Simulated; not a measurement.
**SrBe: one cell under several functionals**

Aim: hold the geometry of SrBe and change the functional (PBEsol, r²SCAN, PBE), with LAPW and PAW, to see how pressure and electronic structure move. Some runs scale the volume too.

Computed with an electronic-structure code (DFT, scalar-relativistic, functionals as named in each step, unless a step's input says otherwise).

3 further runs of the same task are left out: 1 that didn't finish, 2 set aside as unsound or not needed.

## 1. Starting point

Symmetry: R-3m, No. 166, trigonal system. Conventional cell: a = 4.396 Å, b = 4.396 Å, c = 10.789 Å, α = 90.00°, β = 90.00°, γ = 120.00°. Be (site symmetry -3m) is surrounded by 6 Sr at 3.11 Å. Sr (site symmetry -3m) has 6 Be at 3.11 Å as nearest neighbours.

Structure file:

```
CELL_PARAMETERS angstrom
2.19781 -1.26890 3.59623
0.00000 2.53781 3.59623
-2.19781 -1.26890 3.59623
ATOMIC_POSITIONS crystal
Be 0.00000 0.00000 0.00000
Sr 0.50000 0.50000 0.50000
```

Atoms are numbered in the order of the input: Be1, Sr2.

## 2. PBEsol, LAPW

The input, input.yaml:

```yaml
crystal:
  lattice:
    - [2.1978077136, -1.2689048751, 3.5962325903]
    - [0.0, 2.5378097502, 3.5962325903]
    - [-2.1978077136, -1.2689048751, 3.5962325903]
  atoms:
    - { symbol: Be, position: [0.0, 0.0, 0.0] }
    - { symbol: Sr, position: [0.5, 0.5, 0.5] }
kpoints:
  mp_grid: { grid: [11, 11, 11] }
  band_path:
    path:
      - [0.0, 0.0, 0.0]
      - [0.5, 0.5, 0.5]
      - [0.7503346261, 0.2496653739, 0.5]
      - [0.5, -0.2496653739, 0.2496653739]
      - [0.5, 0.0, 0.0]
      - [0.0, 0.0, 0.0]
      - [0.3748326869, -0.3748326869, 0.0]
      - [0.6251673131, 0.0, 0.3748326869]
      - [0.5, 0.0, 0.5]
    npoints: 5
scf:
  occupations: { method: fermi_dirac, width: 0.05 }
hamiltonian:
  xc: pbesol
  pseudopotentials: { kind: all_electron, lapw: { basis_error: 0.00025 } }
output:
  forces: true
  stress: true
  eigenvalues: true
```

Started as:

```console
$ dft run input.yaml --threads 1 --pin off --max-ram 2048MiB --backend cpu --events-out ev --progress --plain --runs-dir out
```

Log (excerpt; [...] marks lines left out):

```text
LAPW: plane waves up to 5.608 Å⁻¹, error target 2.5e-4 eV per atom; small_component_spin mean_spin; Be in spheres of 1.249 Å, 4 of its electrons in bands, Dirac shells []; Sr in spheres of 1.861 Å, 20 of its electrons in bands, Dirac shells []
[...]
Pseudopotentials: kind: all_electron
Pseudopotential: Be, LAPW, valence charge 4, Koelling and Harmon's equation, gaussian nucleus
Pseudopotential: Sr, LAPW, valence charge 20, Koelling and Harmon's equation, gaussian nucleus
Functional definition: PBEsol
[...]
Crystal: 2 atoms, lattice volume = 60.175 Å³
Basis set: ecut = 119.8336156623143 eV, 169 PW (Γ), exchange–correlation at level 2
Bands: 16, of which v1, the nominal top of the filled ones, is band 12 counted from 1 (11 counted from 0)
Symmetry: 12 space group operations
Space group: R-3m (ITA 166), of the structure as read, at distance tolerance 3.9e-5 Å
k-points: 146 of 1331
[...]
SCF iter   1: F=—  HF=-86864.991886 eV  |F-HF|=—  |Δ(HF+E_count)|=         —  Δρ=5.96e-3  dr2=5.19e-2  ethr=2.16e-4  ⟨swp⟩=3.2  Hψ=15411  notcnv=0
[...]
the basis was enlarged: its passes take 336.6 KiB over the memory plan, 1 of 1 planned eigensolver slots
[...]
SCF iter   8: F=-86864.981950 eV  HF=-86864.981950 eV  |F-HF|=5.85e-9  |Δ(HF+E_count)|=   2.18e-8  Δρ=4.74e-6  dr2=1.95e-8  ethr=1.03e-9  ⟨swp⟩=2.0  Hψ=6922  notcnv=0
[...]
NSCF: frozen V_eff on 41 k-points
SCF converged after 8 iterations
Free energy (F): -86864.981950 eV
[...]
E sigma→0 (E₀):  -86864.973802 eV
Entropy (-TS):   -0.016297 eV (-8.149 meV/atom)
Fermi energy:    5.938316 eV
[...]
--- Forces (eV/Å), atoms counted from 1 ---
  atom   1  Be     0.00000000     0.00000000     0.00000000
  atom   2  Sr     0.00000000     0.00000000    -0.00000000
[...]
--- Stress (GPa, compression-positive) ---
        1.082465      -0.000000       0.000000
       -0.000000       1.082465      -0.000000
        0.000000      -0.000000       1.079718
  P = ⅓ Tr σ = 1.0815 GPa (10.815 kbar)
--- Band table (eV; the first three rows and the last of 146) ---
  k-point 0: bands = ["-116.2898", "-116.2898", "-116.2898", "-116.2884", "-116.2884", "-94.3909", "-29.3287", "-11.3139", "-11.3135", "-11.3135", "1.0146", "8.7330", "8.7503", "8.7503", "8.9535", "8.9661"]
[...]
```

It took 30 s on 1 thread of Intel Xeon at 2.50GHz (Skylake/Cascade Lake), shared host; peak memory 0.37 GiB.

Result: pressure 1.08 GPa; no gap.

## 3. PBEsol, PAW

input.yaml, as its differences from that of step 2:

```diff
@@ -26,3 +26,3 @@
   xc: pbesol
-  pseudopotentials: { kind: all_electron, lapw: { basis_error: 0.00025 } }
+  pseudopotentials: { kind: paw }
 output:
@@ -31 +31,2 @@
   eigenvalues: true
+  efg: { contact_densities: true }
```

Started as:

```console
$ dft run input.yaml --threads 1 --pin off --max-ram 2048MiB --backend cpu --events-out ev --progress --plain --runs-dir out
```

Log (excerpt; [...] marks lines left out):

```text
Sr: output.efg is read without spin–orbit coupling, which moves field gradients at and beside such atoms by some per cent and up to a factor of two; PAW files take it under magnetization.noncollinear and magnetization.spin_orbit
[...]
Pseudopotentials: kind: paw
Pseudopotential: Be, paw, valence charge 2, recommended cutoff 420 eV (normal)
Pseudopotential: Sr, paw, valence charge 10, recommended cutoff 420 eV (normal)
[... 1 set-up line as earlier in the session ...]
[...]
Crystal: 2 atoms, lattice volume = 60.175 Å³
Basis set: ecut = 420 eV, 1231 PW (Γ), exchange–correlation on 60×60×60 points (8 copies of the dense FFT grid, shifted against one another)
Bands: 10, of which v1, the nominal top of the filled ones, is band 6 counted from 1 (5 counted from 0)
[... 2 set-up lines as earlier in the session ...]
k-points: 146 of 1331
[...]
Fermi energy:    5.054323 eV
[...]
--- Forces (eV/Å), atoms counted from 1 ---
  atom   1  Be    -0.00000000     0.00000000     0.00000000
  atom   2  Sr     0.00000000     0.00000000     0.00000000
[...]
--- Stress (GPa, compression-positive) ---
        1.079840      -0.000000       0.000000
       -0.000000       1.079840      -0.000000
        0.000000       0.000000       1.077104
  P = ⅓ Tr σ = 1.0789 GPa (10.789 kbar)
--- PAW observables at the nuclei: V_zz in 10²¹ V/m², potentials from the cell's mean, atoms counted from 1 ---
  atom   1  Be V_zz =    -0.000696   η = 0.0000   by run symmetry: allowed
            electrostatic potential = -239.239960 V   contact ρ = 238.053500 e/Å³
  atom   2  Sr V_zz =    -0.009115   η = 0.0000   by run symmetry: allowed
            electrostatic potential = -5505.005299 V   contact ρ = 400394.914549 e/Å³
--- Band table (eV; the first three rows and the last of 146) ---
  k-point 0: bands = ["-30.2126", "-12.1978", "-12.1973", "-12.1973", "0.1307", "7.8491", "7.8664", "7.8664", "8.0690", "8.0816"]
[...]
```

Run time: 9.3 s. Hardware: 1 thread of Intel Xeon at 2.50GHz (Skylake/Cascade Lake), shared host; peak memory 0.42 GiB.

Read from it: pressure 1.08 GPa; no gap.

## 4. r²SCAN, LAPW

input.yaml, as its differences from that of step 3:

```diff
@@ -25,4 +25,4 @@
 hamiltonian:
-  xc: pbesol
-  pseudopotentials: { kind: paw }
+  xc: r2scan
+  pseudopotentials: { kind: all_electron, lapw: { basis_error: 0.00025 } }
 output:
@@ -31,2 +31 @@
   eigenvalues: true
-  efg: { contact_densities: true }
```

Started as:

```console
$ dft run input.yaml --threads 1 --pin off --max-ram 2048MiB --backend cpu --events-out ev --progress --plain --runs-dir out
```

Log (excerpt; [...] marks lines left out):

```text
LAPW: plane waves up to 5.616 Å⁻¹, error target 2.5e-4 eV per atom; small_component_spin mean_spin; Be in spheres of 1.249 Å, 4 of its electrons in bands, Dirac shells []; Sr in spheres of 1.861 Å, 20 of its electrons in bands, Dirac shells []
[...]
[... 3 set-up lines as earlier in the session ...]
Functional definition: r2SCAN
[...]
Crystal: 2 atoms, lattice volume = 60.175 Å³
Basis set: ecut = 120.17487682373128 eV, 169 PW (Γ), exchange–correlation at level 3
Bands: 16, of which v1, the nominal top of the filled ones, is band 12 counted from 1 (11 counted from 0)
[... 2 set-up lines as earlier in the session ...]
k-points: 146 of 1331
[...]
the run goes on from the SCF that solved its state again
NSCF: frozen V_eff on 41 k-points
SCF converged after 12 iterations
Free energy (F): -86934.376964 eV
[...]
E sigma→0 (E₀):  -86934.369679 eV
Entropy (-TS):   -0.014571 eV (-7.286 meV/atom)
Fermi energy:    6.072809 eV
[...]
--- Forces (eV/Å), atoms counted from 1 ---
  atom   1  Be     0.00000000    -0.00000000    -0.00000000
  atom   2  Sr     0.00000000     0.00000000     0.00000000
[...]
--- Stress (GPa, compression-positive) ---
        2.728347      -0.000000       0.000000
       -0.000000       2.728347       0.000000
        0.000000       0.000000       2.722630
  P = ⅓ Tr σ = 2.7264 GPa (27.264 kbar)
--- Band table (eV; the first three rows and the last of 146) ---
  k-point 0: bands = ["-118.2354", "-118.2354", "-118.2353", "-118.2351", "-118.2351", "-97.4062", "-30.6361", "-11.9775", "-11.9771", "-11.9771", "0.7845", "9.2208", "9.2394", "9.2394", "9.2674", "9.2817"]
[...]
```

It took 49 s on 1 thread of Intel Xeon at 2.50GHz (Skylake/Cascade Lake), shared host; peak memory 0.5 GiB.

Read from it: pressure 2.73 GPa; no gap.

## 5. r²SCAN, PAW

input.yaml, as its differences from that of step 4:

```diff
@@ -26,3 +26,3 @@
   xc: r2scan
-  pseudopotentials: { kind: all_electron, lapw: { basis_error: 0.00025 } }
+  pseudopotentials: { kind: paw }
 output:
@@ -31 +31,2 @@
   eigenvalues: true
+  efg: { contact_densities: true }
```

Started as:

```console
$ dft run input.yaml --threads 1 --pin off --max-ram 2048MiB --backend cpu --events-out ev --progress --plain --runs-dir out
```

Log (excerpt; [...] marks lines left out):

```text
Sr: output.efg is read without spin–orbit coupling, which moves field gradients at and beside such atoms by some per cent and up to a factor of two; PAW files take it under magnetization.noncollinear and magnetization.spin_orbit
[...]
[... 1 set-up line as earlier in the session ...]
Pseudopotential: Be, paw, valence charge 2, recommended cutoff 500 eV (meta_gga)
Pseudopotential: Sr, paw, valence charge 10, recommended cutoff 500 eV (meta_gga)
[... 1 set-up line as earlier in the session ...]
[...]
Crystal: 2 atoms, lattice volume = 60.175 Å³
Basis set: ecut = 500 eV, 1471 PW (Γ), exchange–correlation on 144×144×144 points (64 copies of the dense FFT grid, shifted against one another)
Bands: 10, of which v1, the nominal top of the filled ones, is band 6 counted from 1 (5 counted from 0)
[... 2 set-up lines as earlier in the session ...]
k-points: 146 of 1331
[...]
Fermi energy:    5.191101 eV
[...]
--- Forces (eV/Å), atoms counted from 1 ---
  atom   1  Be     0.00000000     0.00000000     0.00000000
  atom   2  Sr     0.00000000     0.00000000     0.00000000
[...]
--- Stress (GPa, compression-positive) ---
        2.731923      -0.000000       0.000000
       -0.000000       2.731923       0.000000
        0.000000       0.000000       2.726226
  P = ⅓ Tr σ = 2.7300 GPa (27.300 kbar)
--- PAW observables at the nuclei: V_zz in 10²¹ V/m², potentials from the cell's mean, atoms counted from 1 ---
  atom   1  Be V_zz =    -0.000594   η = 0.0000   by run symmetry: allowed
            electrostatic potential = -239.265718 V   contact ρ = 240.160238 e/Å³
  atom   2  Sr V_zz =    -0.009207   η = 0.0000   by run symmetry: allowed
            electrostatic potential = -5504.662608 V   contact ρ = 400768.792992 e/Å³
--- Band table (eV; the first three rows and the last of 146) ---
  k-point 0: bands = ["-31.5134", "-12.8561", "-12.8558", "-12.8558", "-0.0962", "8.3399", "8.3584", "8.3584", "8.3852", "8.3995"]
[...]
```

It took 21 s on 1 thread of Intel Xeon at 2.50GHz (Skylake/Cascade Lake), shared host; peak memory 0.65 GiB.

In short: pressure 2.73 GPa; no gap.

## 6. PBE, LAPW

input.yaml, as its differences from that of step 5:

```diff
@@ -25,4 +25,4 @@
 hamiltonian:
-  xc: r2scan
-  pseudopotentials: { kind: paw }
+  xc: pbe
+  pseudopotentials: { kind: all_electron, lapw: { basis_error: 0.00025 } }
 output:
@@ -31,2 +31 @@
   eigenvalues: true
-  efg: { contact_densities: true }
```

Started as:

```console
$ dft run input.yaml --threads 1 --pin off --max-ram 2048MiB --backend cpu --events-out ev --progress --plain --runs-dir out
```

Log (excerpt; [...] marks lines left out):

```text
LAPW: plane waves up to 5.616 Å⁻¹, error target 2.5e-4 eV per atom; small_component_spin mean_spin; Be in spheres of 1.249 Å, 4 of its electrons in bands, Dirac shells []; Sr in spheres of 1.861 Å, 20 of its electrons in bands, Dirac shells []
[...]
[... 3 set-up lines as earlier in the session ...]
Functional definition: PBE
[...]
Crystal: 2 atoms, lattice volume = 60.175 Å³
Basis set: ecut = 120.17487682373128 eV, 169 PW (Γ), exchange–correlation at level 2
Bands: 16, of which v1, the nominal top of the filled ones, is band 12 counted from 1 (11 counted from 0)
[... 2 set-up lines as earlier in the session ...]
k-points: 146 of 1331
[...]
SCF iter   8: F=-86919.409767 eV  HF=-86919.409767 eV  |F-HF|=5.57e-9  |Δ(HF+E_count)|=   1.63e-8  Δρ=6.39e-6  dr2=3.40e-8  ethr=1.19e-9  ⟨swp⟩=2.0  Hψ=6922  notcnv=0
[...]
NSCF: frozen V_eff on 41 k-points
SCF converged after 8 iterations
Free energy (F): -86919.409767 eV
[...]
E sigma→0 (E₀):  -86919.401780 eV
Entropy (-TS):   -0.015973 eV (-7.986 meV/atom)
Fermi energy:    6.016872 eV
[...]
--- Forces (eV/Å), atoms counted from 1 ---
  atom   1  Be     0.00000000     0.00000000     0.00000000
  atom   2  Sr     0.00000000    -0.00000000     0.00000000
[...]
--- Stress (GPa, compression-positive) ---
        2.092212      -0.000000       0.000000
       -0.000000       2.092212       0.000000
        0.000000       0.000000       2.088344
  P = ⅓ Tr σ = 2.0909 GPa (20.909 kbar)
--- Band table (eV; the first three rows and the last of 146) ---
  k-point 0: bands = ["-116.2546", "-116.2546", "-116.2545", "-116.2533", "-116.2533", "-95.0812", "-29.3297", "-11.2976", "-11.2971", "-11.2971", "1.0903", "8.8485", "8.8657", "8.8657", "8.9853", "8.9978"]
[...]
```

It took 26 s on 1 thread of Intel Xeon at 2.50GHz (Skylake/Cascade Lake), shared host; peak memory 0.38 GiB.

Result: pressure 2.09 GPa; no gap.

## 7. PBE, PAW

input.yaml, as its differences from that of step 6:

```diff
@@ -26,3 +26,3 @@
   xc: pbe
-  pseudopotentials: { kind: all_electron, lapw: { basis_error: 0.00025 } }
+  pseudopotentials: { kind: paw }
 output:
@@ -31 +31,2 @@
   eigenvalues: true
+  efg: { contact_densities: true }
```

Started as:

```console
$ dft run input.yaml --threads 1 --pin off --max-ram 2048MiB --backend cpu --events-out ev --progress --plain --runs-dir out
```

Log (excerpt; [...] marks lines left out):

```text
Sr: output.efg is read without spin–orbit coupling, which moves field gradients at and beside such atoms by some per cent and up to a factor of two; PAW files take it under magnetization.noncollinear and magnetization.spin_orbit
[...]
[... 4 set-up lines as earlier in the session ...]
[...]
Crystal: 2 atoms, lattice volume = 60.175 Å³
Basis set: ecut = 420 eV, 1231 PW (Γ), exchange–correlation on 60×60×60 points (8 copies of the dense FFT grid, shifted against one another)
Bands: 10, of which v1, the nominal top of the filled ones, is band 6 counted from 1 (5 counted from 0)
[... 2 set-up lines as earlier in the session ...]
k-points: 146 of 1331
[...]
Fermi energy:    5.133888 eV
[...]
--- Forces (eV/Å), atoms counted from 1 ---
  atom   1  Be    -0.00000000    -0.00000000     0.00000000
  atom   2  Sr    -0.00000000     0.00000000     0.00000000
[...]
--- Stress (GPa, compression-positive) ---
        2.089567      -0.000000       0.000000
       -0.000000       2.089567       0.000000
        0.000000      -0.000000       2.085754
  P = ⅓ Tr σ = 2.0883 GPa (20.883 kbar)
--- PAW observables at the nuclei: V_zz in 10²¹ V/m², potentials from the cell's mean, atoms counted from 1 ---
  atom   1  Be V_zz =    -0.000738   η = 0.0000   by run symmetry: allowed
            electrostatic potential = -239.531020 V   contact ρ = 240.925880 e/Å³
  atom   2  Sr V_zz =    -0.009819   η = 0.0000   by run symmetry: allowed
            electrostatic potential = -5504.949931 V   contact ρ = 401077.896263 e/Å³
--- Band table (eV; the first three rows and the last of 146) ---
  k-point 0: bands = ["-30.2115", "-12.1800", "-12.1795", "-12.1795", "0.2072", "7.9655", "7.9827", "7.9827", "8.1022", "8.1147"]
[...]
```

Run time: 9.7 s. Hardware: 1 thread of Intel Xeon at 2.50GHz (Skylake/Cascade Lake), shared host; peak memory 0.42 GiB.

This run gives: pressure 2.09 GPa; no gap.

## 8. PBE, LAPW, volume × 0.96

The input, input.yaml:

```yaml
crystal:
  lattice:
    - [2.1681039682, -1.2517554096, 3.5476288945]
    - [0.0, 2.5035108193, 3.5476288945]
    - [-2.1681039682, -1.2517554096, 3.5476288945]
  atoms:
    - { symbol: Be, position: [0.0, 0.0, 0.0] }
    - { symbol: Sr, position: [0.5, 0.5, 0.5] }
kpoints:
  mp_grid: { grid: [11, 11, 11] }
scf:
  occupations: { method: fermi_dirac, width: 0.05 }
hamiltonian:
  xc: pbe
  pseudopotentials: { kind: all_electron, lapw: { basis_error: 0.00025 } }
output:
  forces: true
  stress: true
  eigenvalues: true
```

Started as:

```console
$ dft run input.yaml --threads 1 --pin off --max-ram 2048MiB --backend cpu --events-out ev --progress --plain --runs-dir out
```

Log (excerpt; [...] marks lines left out):

```text
LAPW: plane waves up to 5.727 Å⁻¹, error target 2.5e-4 eV per atom; small_component_spin mean_spin; Be in spheres of 1.237 Å, 4 of its electrons in bands, Dirac shells []; Sr in spheres of 1.831 Å, 20 of its electrons in bands, Dirac shells []
[...]
[... 4 set-up lines as earlier in the session ...]
[...]
Crystal: 2 atoms, lattice volume = 57.768 Å³
Basis set: ecut = 124.94621213012235 eV, 169 PW (Γ), exchange–correlation at level 2
Bands: 16, of which v1, the nominal top of the filled ones, is band 12 counted from 1 (11 counted from 0)
[... 2 set-up lines as earlier in the session ...]
k-points: 146 of 1331
[...]
SCF iter   8: F=-86919.368408 eV  HF=-86919.368408 eV  |F-HF|=1.25e-8  |Δ(HF+E_count)|=   4.92e-8  Δρ=6.90e-6  dr2=3.72e-8  ethr=1.32e-9  ⟨swp⟩=2.0  Hψ=6923  notcnv=0
[...]
SCF converged after 8 iterations
Free energy (F): -86919.368408 eV
[...]
E sigma→0 (E₀):  -86919.360317 eV
Entropy (-TS):   -0.016182 eV (-8.091 meV/atom)
Fermi energy:    6.355454 eV
[...]
--- Forces (eV/Å), atoms counted from 1 ---
  atom   1  Be    -0.00000000     0.00000000     0.00000000
  atom   2  Sr    -0.00000000     0.00000000    -0.00000000
[...]
--- Stress (GPa, compression-positive) ---
        3.462640       0.000000       0.000000
        0.000000       3.462640      -0.000000
        0.000000      -0.000000       3.461608
  P = ⅓ Tr σ = 3.4623 GPa (34.623 kbar)
--- Band table (eV; the first three rows and the last of 146) ---
  k-point 0: bands = ["-115.7839", "-115.7839", "-115.7839", "-115.7825", "-115.7825", "-94.6708", "-28.8823", "-10.8516", "-10.8511", "-10.8511", "1.3506", "9.2203", "9.2382", "9.2382", "9.4097", "9.4224"]
[...]
```

It took 28 s on 1 thread of Intel Xeon at 2.50GHz (Skylake/Cascade Lake), shared host; peak memory 0.38 GiB.

This run gives: pressure 3.46 GPa; no gap.

## 9. PBE, PAW, volume × 0.96

input.yaml, as its differences from that of step 8:

```diff
@@ -14,3 +14,3 @@
   xc: pbe
-  pseudopotentials: { kind: all_electron, lapw: { basis_error: 0.00025 } }
+  pseudopotentials: { kind: paw }
 output:
@@ -19 +19,2 @@
   eigenvalues: true
+  efg: { contact_densities: true }
```

Started as:

```console
$ dft run input.yaml --threads 1 --pin off --max-ram 2048MiB --backend cpu --events-out ev --progress --plain --runs-dir out
```

Log (excerpt; [...] marks lines left out):

```text
Sr: output.efg is read without spin–orbit coupling, which moves field gradients at and beside such atoms by some per cent and up to a factor of two; PAW files take it under magnetization.noncollinear and magnetization.spin_orbit
[...]
[... 4 set-up lines as earlier in the session ...]
[...]
Crystal: 2 atoms, lattice volume = 57.768 Å³
Basis set: ecut = 420 eV, 1139 PW (Γ), exchange–correlation on 60×60×60 points (8 copies of the dense FFT grid, shifted against one another)
Bands: 10, of which v1, the nominal top of the filled ones, is band 6 counted from 1 (5 counted from 0)
[... 2 set-up lines as earlier in the session ...]
k-points: 146 of 1331
[...]
Fermi energy:    5.435803 eV
[...]
--- Forces (eV/Å), atoms counted from 1 ---
  atom   1  Be     0.00000000     0.00000000    -0.00000000
  atom   2  Sr     0.00000000     0.00000000     0.00000000
[...]
--- Stress (GPa, compression-positive) ---
        3.459626       0.000000       0.000000
        0.000000       3.459626      -0.000000
        0.000000      -0.000000       3.458604
  P = ⅓ Tr σ = 3.4593 GPa (34.593 kbar)
--- PAW observables at the nuclei: V_zz in 10²¹ V/m², potentials from the cell's mean, atoms counted from 1 ---
  atom   1  Be V_zz =    -0.000548   η = 0.0000   by run symmetry: allowed
            electrostatic potential = -239.975046 V   contact ρ = 240.982065 e/Å³
  atom   2  Sr V_zz =    -0.013146   η = 0.0000   by run symmetry: allowed
            electrostatic potential = -5505.434787 V   contact ρ = 401078.531004 e/Å³
--- Band table (eV; the first three rows and the last of 146) ---
  k-point 0: bands = ["-29.8007", "-11.7706", "-11.7701", "-11.7701", "0.4308", "8.3005", "8.3184", "8.3184", "8.4900", "8.5028"]
[...]
```

It took 11 s on 1 thread of Intel Xeon at 2.50GHz (Skylake/Cascade Lake), shared host; peak memory 0.42 GiB.

In short: pressure 3.46 GPa; no gap.

## 10. Functionals side by side

| run | pressure (GPa) | Vzz Sr2 (10²¹ V/m²) | SCF cycles, all passes |
| --- | --- | --- | --- |
| PBEsol, LAPW | 1.08 | – | 8 |
| PBEsol, PAW | 1.08 | -0.01 | 6 |
| r²SCAN, LAPW | 2.73 | – | 12 |
| r²SCAN, PAW | 2.73 | -0.01 | 6 |
| PBE, LAPW | 2.09 | – | 8 |
| PBE, PAW | 2.09 | -0.01 | 6 |
| PBE, LAPW, volume × 0.96 | 3.46 | – | 8 |
| PBE, PAW, volume × 0.96 | 3.46 | -0.01 | 6 |

## 11. Summary of results

| quantity | value |
| --- | --- |
| pressure, PBEsol (LAPW) | 1.08 GPa |
| pressure, PBE (LAPW) | 2.09 GPa |
| pressure, r²SCAN (LAPW) | 2.73 GPa |
| pressure, PBE, LAPW, volume × 0.96 | 3.46 GPa |

LAPW pressures run PBEsol (1.1 GPa) < PBE (2.1 GPa) < r²SCAN (2.7 GPa); a lower pressure means a smaller equilibrium volume. Over the pairs set side by side here (PBEsol, r²SCAN, PBE, PBE), PAW stays within 0.01 GPa of LAPW.
